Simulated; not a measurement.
# BaC2: one candidate of a structure search

Aim: relax a trial structure of BaC2 and see where it ends, then test the end with a random kick.

Method: DFT PBE, scalar-relativistic, plane waves, PAW.

**1. The starting structure**

The structure is cubic, space group Fm-3m (No. 225). The conventional cell has a = 6.211 Å, b = 6.211 Å, c = 6.211 Å, α = 90.00°, β = 90.00°, γ = 90.00°. Around Ba (site symmetry m-3m) lie 8 C at 2.69 Å. C (site symmetry -43m) is surrounded by 4 Ba at 2.69 Å.

Coordinates:

```cif
data_structure
_symmetry_space_group_name_H-M 'Fm-3m'
_symmetry_Int_Tables_number 225
_cell_length_a 6.2109
_cell_length_b 6.2109
_cell_length_c 6.2109
_cell_angle_alpha 90.000
_cell_angle_beta 90.000
_cell_angle_gamma 90.000
_cell_volume 239.58
loop_
_atom_site_label
_atom_site_type_symbol
_atom_site_symmetry_multiplicity
_atom_site_Wyckoff_symbol
_atom_site_fract_x
_atom_site_fract_y
_atom_site_fract_z
_atom_site_occupancy
Ba1 Ba 4 a 0.00000 0.00000 0.00000 1
C1 C 8 c 0.25000 0.25000 0.75000 1
```

Recipe of the guess: species swapped into a database cell of PbF2 (Fm-3m, No. 225), with Ba on the Pb sites and C on the F sites. Lengths come from tabulated atomic sizes and are only a guess.

**2. Probe: one point on a coarse mesh**

Input file input.yaml:

```yaml
crystal:
  lattice:
    - [0.0, 3.10542502, 3.10542502]
    - [3.10542502, 0.0, 3.10542502]
    - [3.10542502, 3.10542502, 0.0]
  atoms:
    - { symbol: Ba, position: [0.0, 0.0, 0.0] }
    - { symbol: C, position: [0.75, 0.75, 0.75] }
    - { symbol: C, position: [0.25, 0.25, 0.25] }
basis:
  ecutwfc: 420
kpoints:
  mp_grid: { grid: [6, 6, 6] }
hamiltonian:
  xc: pbe
scf:
  occupations: { method: gaussian, width: 0.1 }
  lower_state_search: "off"
output:
  forces: true
  stress: true
  eigenvalues: true
```

Launch:

```bash
> dft run input.yaml --threads 1 --pin off --max-ram 2560MiB --backend cpu --events-out ev --progress --plain --runs-dir out
```

Further runs follow: spin check on a coarse mesh; relaxation on the finer mesh; second relaxation, mesh chosen anew; reference for the kick test; random kick, then relaxation; the kicked end on a coarse mesh; coarse relaxation (after the kick); relaxation on the finer mesh (after the kick).

Before running it: what results should come out? Wanted: conventional cell; volume; energy over the elements; gap on the mesh; after the kick; energy gained by the kick.

As calculated:

| quantity | value |
| --- | --- |
| symmetry at the first end (tolerance 0.05 Å) | space group Fm-3m (No. 225) |
| conventional cell | a = 6.368 Å, b = 6.368 Å, c = 6.368 Å, α = 90.00°, β = 90.00°, γ = 90.00° |
| volume | 21.52 Å³/atom |
| energy over the elements | +2.91 eV/atom |
| gap on the mesh | none (metal) |
| after the kick | space group C2/m (No. 12), 23.72 Å³/atom, gap on the mesh 2.17 eV |
| energy gained by the kick | 2849 meV/atom |

In words: The space group Fm-3m (No. 225) is kept, and the volume per atom grows by 7.8 % from the first guess. The formation energy is positive, so the separate elements lie lower. The first end is not the local ground state: the kicked cell settles 2849 meV/atom lower. Other magnetic orders were not searched.

Time and hardware: 9 of the runs behind this (inputs of 3 to 6 atoms; 1 unconverged or failed) lasted 1.1 s to 8.5 min of wall time each (median 13 s), on one thread of Arm Neoverse V1. Among them: PBE single point (4 runs), 1.1 to 13 s each; PBE cell relaxation (4 runs), 9.5 s to 2.3 min each. The times give a sense of scale, and aren't a controlled comparison. The hosts were shared with other jobs. The program was a development build.
